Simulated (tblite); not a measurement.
# GFN2-xTB run of C2H4GaNS (SMILES SC1N=[C]1[GaH2])

Aim: the energy change on altering one bond length of C2H4GaNS at GFN2-xTB, from 2 runs. Input form: an ASE script.

Program for the calculation: tblite 0.8.0.

29 further runs of the same task are left out: 29 set aside as unsound or not needed.

## 1. The system as given

C2H4GaNS has 9 atoms, charge 0, and is taken as a singlet. As SMILES, `SC1N=[C]1[GaH2]`. The shape comes from GFN2-xTB, which is rough for such elements, and wasn't checked as a minimum. This is one conformer, not always the lowest.

Bond lengths: S1–C2 1.839 Å, C2–N3 1.435 Å, C2–C4 1.479 Å, N3–C4 1.280 Å, S1–Ga5 2.568 Å, C4–Ga5 2.005 Å, S1–H6 1.340 Å, C2–H7 1.077 Å, Ga5–H8 1.550 Å, Ga5–H9 1.552 Å. Some angles: S1–C2–N3 115.7°, S1–C2–C4 110.9°, N3–C2–C4 52.1°, C2–S1–Ga5 73.9°, C2–N3–C4 65.7°, C2–C4–N3 62.2°, C2–C4–Ga5 101.2°, N3–C4–Ga5 120.8°, S1–Ga5–C4 72.5°, S1–C2–H7 114.3°.

## 2. Energy and forces at GFN2-xTB

File job.py:

```python
import json
import numpy as np
from ase import Atoms
from tblite.ase import TBLite
from ase.units import Hartree
from ase.units import Debye

mol = Atoms(
    symbols=["S", "C", "N", "C", "Ga", "H", "H", "H", "H"],
    positions=[
        [-1.202610, 0.993090, 0.012510],
        [0.607800, 1.096260, 0.318870],
        [1.125430, 0.191540, 1.305690],
        [1.256830, -0.214930, 0.099090],
        [-0.213720, -1.230140, -0.809390],
        [-1.532970, 0.560910, 1.237320],
        [1.031530, 2.071650, 0.150220],
        [-0.202860, -1.117650, -2.354780],
        [-0.869440, -2.350730, 0.040470],
    ],
)
start = mol.get_positions()

mol.calc = TBLite(
    method="GFN2-xTB",
    multiplicity=1,
    accuracy=0.1,
    spin_polarization=1.0,
    verbosity=0,
)
print(f"Potential energy: {mol.get_potential_energy() / Hartree:.6f} Eh")
print(f"Dipole: {np.linalg.norm(mol.get_dipole_moment()) / Debye:.4f} D")
for a, q in zip(mol, mol.get_charges()):
    print(f"{a.symbol}{a.index + 1} {q:+.4f}")
print("Forces (eV/angstrom):")
for a, F in zip(mol, mol.get_forces()):
    print(f"{a.symbol:<2} {F[0]:11.6f} {F[1]:11.6f} {F[2]:11.6f}")
json.dump(dict(energy=mol.get_potential_energy(), forces=mol.get_forces().tolist(), dipole=mol.get_dipole_moment().tolist(), charges=mol.get_charges().tolist(),
               symbols=mol.get_chemical_symbols(), start=start.tolist(), final=mol.positions.tolist()), open("results.json", "w"))
```

Command:

```bash
$ python job.py
```

Standard output:

```text
Potential energy: -13.574625 Eh
Dipole: 1.3972 D
S1 -0.1361
C2 +0.0795
N3 -0.2092
C4 +0.0077
Ga5 +0.1010
H6 +0.1942
H7 +0.0506
H8 -0.0439
H9 -0.0438
Forces (eV/angstrom):
S     0.010215   -0.010498    0.016886
C    -0.015878    0.001965   -0.003255
N     0.000157   -0.001271    0.000343
C    -0.000010    0.001939    0.002773
Ga    0.004563    0.003850   -0.016868
H     0.000822    0.009149   -0.010126
H     0.003957   -0.000095   -0.000970
H    -0.001338   -0.001653    0.009416
H    -0.002488   -0.003386    0.001801
```

Run time: 0.43 s. Hardware: 1 thread of Intel Xeon at 2.50GHz (Skylake/Cascade Lake), shared host.

## 3. The distorted shape, same level

File start.xyz:

```xyz
9

S     -1.541579     0.212812     0.147424
C      0.268831     0.315982     0.453784
N      0.786461    -0.588738     1.440604
C      0.917861    -0.995208     0.234004
Ga    -0.552689    -2.010418    -0.674476
H     -1.871939    -0.219368     1.372234
H      1.031530     2.071650     0.150220
H     -0.541829    -1.897928    -2.219866
H     -1.208409    -3.131008     0.175384
```

File run.py:

```python
import json
import numpy as np
from ase.io import read
from tblite.ase import TBLite
from ase.units import Hartree
from ase.units import Debye

mol = read("start.xyz")
start = mol.get_positions()

mol.calc = TBLite(method="GFN2-xTB", accuracy=0.1, spin_polarization=1.0, verbosity=0)
print(f"E: {mol.get_potential_energy() / Hartree:.6f} Eh")
print(f"Dipole: {np.linalg.norm(mol.get_dipole_moment()) / Debye:.4f} D")
for a, q in zip(mol, mol.get_charges()):
    print(f"{a.symbol}{a.index + 1} {q:+.4f}")
print("Forces (eV/angstrom):")
for a, F in zip(mol, mol.get_forces()):
    print(f"{a.symbol:<2} {F[0]:11.6f} {F[1]:11.6f} {F[2]:11.6f}")
json.dump(dict(energy=mol.get_potential_energy(), forces=mol.get_forces().tolist(), dipole=mol.get_dipole_moment().tolist(), charges=mol.get_charges().tolist(),
               symbols=mol.get_chemical_symbols(), start=start.tolist(), final=mol.positions.tolist()), open("results.json", "w"))
```

Command:

```bash
$ python run.py
```

Standard output:

```text
E: -13.461321 Eh
Dipole: 1.6458 D
S1 -0.1017
C2 +0.0778
N3 -0.1876
C4 +0.0219
Ga5 +0.1019
H6 +0.1937
H7 -0.0233
H8 -0.0416
H9 -0.0411
Forces (eV/angstrom):
S     0.404601    0.290297   -0.009685
C     0.997374    1.499933   -0.161605
N    -0.181513    0.859566    0.194053
C     0.050000    0.362199   -0.579427
Ga    0.049097    0.065343   -0.122291
H     0.009175    0.045799    0.063121
H    -1.323691   -3.117398    0.556054
H    -0.005340   -0.013437    0.017915
H     0.000297    0.007698    0.041865
```

It took 1.5 s on 1 thread of Intel Xeon at 2.50GHz (Skylake/Cascade Lake), shared host.

## 4. Outcome

At GFN2-xTB:

| quantity | value |
| --- | --- |
| first shape: total energy | -13.57463 Eh |
| first shape: dipole moment | 1.40 D |
| first shape: largest force on an atom | 0.022 eV/Å |
| distorted shape: total energy | -13.46132 Eh |
| distorted shape: dipole moment | 1.65 D |
| distorted shape: largest force on an atom | 3.432 eV/Å |
| energy change with the C2–H7 bond stretched from 1.077 to 1.938 Å | 3.083 eV |

**Reading.** With the C2–H7 bond stretched from 1.077 to 1.938 Å the energy rises by 3.08 eV (71 kcal/mol). Mulliken charges (first shape) run from -0.21 on N3 to +0.19 on H6.
